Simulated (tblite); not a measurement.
# IPEA1-xTB run of CH8FNOSi2 (SMILES CN([SiH2]O)[SiH2]F)

Aim: the vertical ionisation energy of CH8FNOSi2 at IPEA1-xTB, from 2 runs. 

Program for the calculation: tblite 0.8.0.

39 further runs of the same task are left out: 39 set aside as unsound or not needed.

## 1. Starting point

CH8FNOSi2: 14 atoms, total charge 0, spin state singlet. As SMILES, `CN([SiH2]O)[SiH2]F`. Geometry: relaxed at PBE0-D4/def2-TZVP. This is one conformer, not always the lowest.

Bond lengths: C1–N2 1.467 Å, N2–Si3 1.728 Å, Si3–O4 1.644 Å, N2–Si5 1.707 Å, Si5–F6 1.605 Å, C1–H7 1.094 Å, C1–H8 1.094 Å, C1–H9 1.093 Å, Si3–H10 1.480 Å, Si3–H11 1.484 Å, O4–H12 0.959 Å, Si5–H13 1.481 Å, Si5–H14 1.477 Å. Some angles: C1–N2–Si3 116.6°, C1–N2–Si5 118.3°, Si3–N2–Si5 124.7°, N2–Si3–O4 113.7°, N2–Si5–F6 112.1°, N2–C1–H7 110.5°, N2–C1–H8 112.0°, N2–C1–H9 110.6°, N2–Si3–H10 109.1°, N2–Si3–H11 106.1°.

## 2. Energy and forces at IPEA1-xTB

molecule.xyz reads:

```xyz
14

C     -0.585700    -1.210600    -0.846500
N     -0.269800    -0.120300     0.082900
Si     1.258800    -0.204100     0.883400
O      2.544500    -0.143600    -0.140000
Si    -1.339900     1.207000     0.167800
F     -1.186300     2.188100    -1.092800
H     -0.260200    -2.170700    -0.435300
H     -0.098800    -1.077000    -1.816600
H     -1.664300    -1.273500    -1.014200
H      1.396500    -1.528800     1.529700
H      1.278200     0.918400     1.853700
H      2.686100     0.667400    -0.631100
H     -2.735000     0.711500     0.115300
H     -1.037000     2.006800     1.372600
```

calc.py reads:

```python
# IPEA1-xTB energy and gradient with ASE
import json
import numpy as np
from ase.io import read
from tblite.ase import TBLite
from ase.units import Hartree
from ase.units import Debye

mol = read("molecule.xyz")
start = mol.get_positions()

mol.calc = TBLite(
    method="IPEA1-xTB",
    charge=0,
    accuracy=0.1,
    spin_polarization=1.0,
    verbosity=0,
)
print(f"Potential energy: {mol.get_potential_energy() / Hartree:.6f} Eh")
print(f"Dipole: {np.linalg.norm(mol.get_dipole_moment()) / Debye:.4f} D")
for a, q in zip(mol, mol.get_charges()):
    print(f"{a.symbol}{a.index + 1} {q:+.4f}")
print("Forces (eV/angstrom):")
for a, F in zip(mol, mol.get_forces()):
    print(f"{a.symbol:<2} {F[0]:11.6f} {F[1]:11.6f} {F[2]:11.6f}")
json.dump(dict(energy=mol.get_potential_energy(), forces=mol.get_forces().tolist(), dipole=mol.get_dipole_moment().tolist(), charges=mol.get_charges().tolist(),
               symbols=mol.get_chemical_symbols(), start=start.tolist(), final=mol.positions.tolist()), open("results.json", "w"))
```

On the command line:

```console
$ python calc.py
```

What it wrote:

```text
Potential energy: -24.962884 Eh
Dipole: 1.3788 D
C1 +0.0214
N2 -0.2363
Si3 +0.2624
O4 -0.3074
Si5 +0.3170
F6 -0.1733
H7 +0.0359
H8 +0.0295
H9 +0.0300
H10 -0.0461
H11 -0.0518
H12 +0.2341
H13 -0.0615
H14 -0.0538
Forces (eV/angstrom):
C    -0.302417   -0.909188   -0.617065
N    -0.071199    0.023700   -0.071294
Si    2.493766   -0.403693    0.733774
O    -1.982987    0.642409    1.299139
Si   -1.659073    1.305439    0.643961
F    -0.047182   -0.432665    0.473415
H     0.011787    0.113263   -0.029016
H    -0.037369    0.132503    0.219841
H     0.115513    0.071685   -0.008123
H    -0.026156    0.982576   -0.550435
H    -0.028596   -0.927043   -0.729018
H     0.631112   -0.435736   -0.309435
H     1.196878    0.490147    0.032683
H    -0.294080   -0.653395   -1.088427
```

It took 1.5 s on 1 thread of Intel Xeon at 2.50GHz (Skylake/Cascade Lake), shared host.

## 3. The doublet cation at the same level

molecule.xyz is that of step 2.

script.py reads:

```python
"""IPEA1-xTB energy and gradient with ASE"""
import json
import numpy as np
from ase.io import read
from tblite.ase import TBLite
from ase.units import Debye

system = read("molecule.xyz")
start = system.get_positions()

system.calc = TBLite(
    method="IPEA1-xTB",
    charge=1,
    multiplicity=2,
    accuracy=0.1,
    spin_polarization=1.0,
    verbosity=0,
)
print(f"Energy: {system.get_potential_energy():.6f} eV")
print(f"Dipole: {np.linalg.norm(system.get_dipole_moment()) / Debye:.4f} D")
for a, q in zip(system, system.get_charges()):
    print(f"{a.symbol}{a.index + 1} {q:+.4f}")
print("Forces (eV/angstrom):")
for a, F in zip(system, system.get_forces()):
    print(f"{a.symbol:<2} {F[0]:11.6f} {F[1]:11.6f} {F[2]:11.6f}")
json.dump(dict(energy=system.get_potential_energy(), forces=system.get_forces().tolist(), dipole=system.get_dipole_moment().tolist(), charges=system.get_charges().tolist(),
               symbols=system.get_chemical_symbols(), start=start.tolist(), final=system.positions.tolist()), open("results.json", "w"))
```

On the command line:

```console
$ python script.py
```

What it wrote:

```text
Energy: -665.383230 eV
Dipole: 0.6617 D
C1 +0.0306
N2 -0.1581
Si3 +0.3987
O4 -0.2681
Si5 +0.4435
F6 -0.1217
H7 +0.0917
H8 +0.1093
H9 +0.0820
H10 +0.0469
H11 +0.0336
H12 +0.2770
H13 +0.0163
H14 +0.0183
Forces (eV/angstrom):
C    -0.387760   -0.212667    0.303161
N    -0.187567   -1.712376   -1.287316
Si    3.397043   -0.414064    0.574288
O    -2.552679    0.678470    1.628453
Si   -2.133856    2.332673    0.186982
F     0.059054   -0.863381    0.851851
H     0.227306    0.186722   -0.102207
H     0.011303    0.152582    0.174716
H     0.146754    0.242756   -0.112892
H    -0.165517    0.861590   -0.387074
H    -0.016202   -0.716743   -0.581098
H     0.761908   -0.352010   -0.479035
H     1.055757    0.390408    0.093496
H    -0.215544   -0.573960   -0.863324
```

Wall time 1.2 s (1 thread of Intel Xeon at 2.50GHz (Skylake/Cascade Lake), shared host).

## 4. Summary of results

Level: IPEA1-xTB.

| quantity | value |
| --- | --- |
| singlet CH8FNOSi2: total energy | -24.96288 Eh |
| singlet CH8FNOSi2: dipole moment | 1.38 D |
| singlet CH8FNOSi2: largest force on an atom | 2.631 eV/Å |
| doublet cation: total energy | -24.45238 Eh |
| doublet cation: largest force on an atom | 3.470 eV/Å |
| vertical ionisation energy (to the doublet cation) | 13.891 eV |

The vertical ionisation energy comes to 13.89 eV (1340 kJ/mol). The largest force (singlet CH8FNOSi2) is 2.63 eV/Å: the shape isn't a stationary point for this species at this level. No empirical shift is applied, and without it xTB methods put this difference several eV too high. Mulliken charges (doublet cation) run from -0.27 on O4 to +0.44 on Si5.
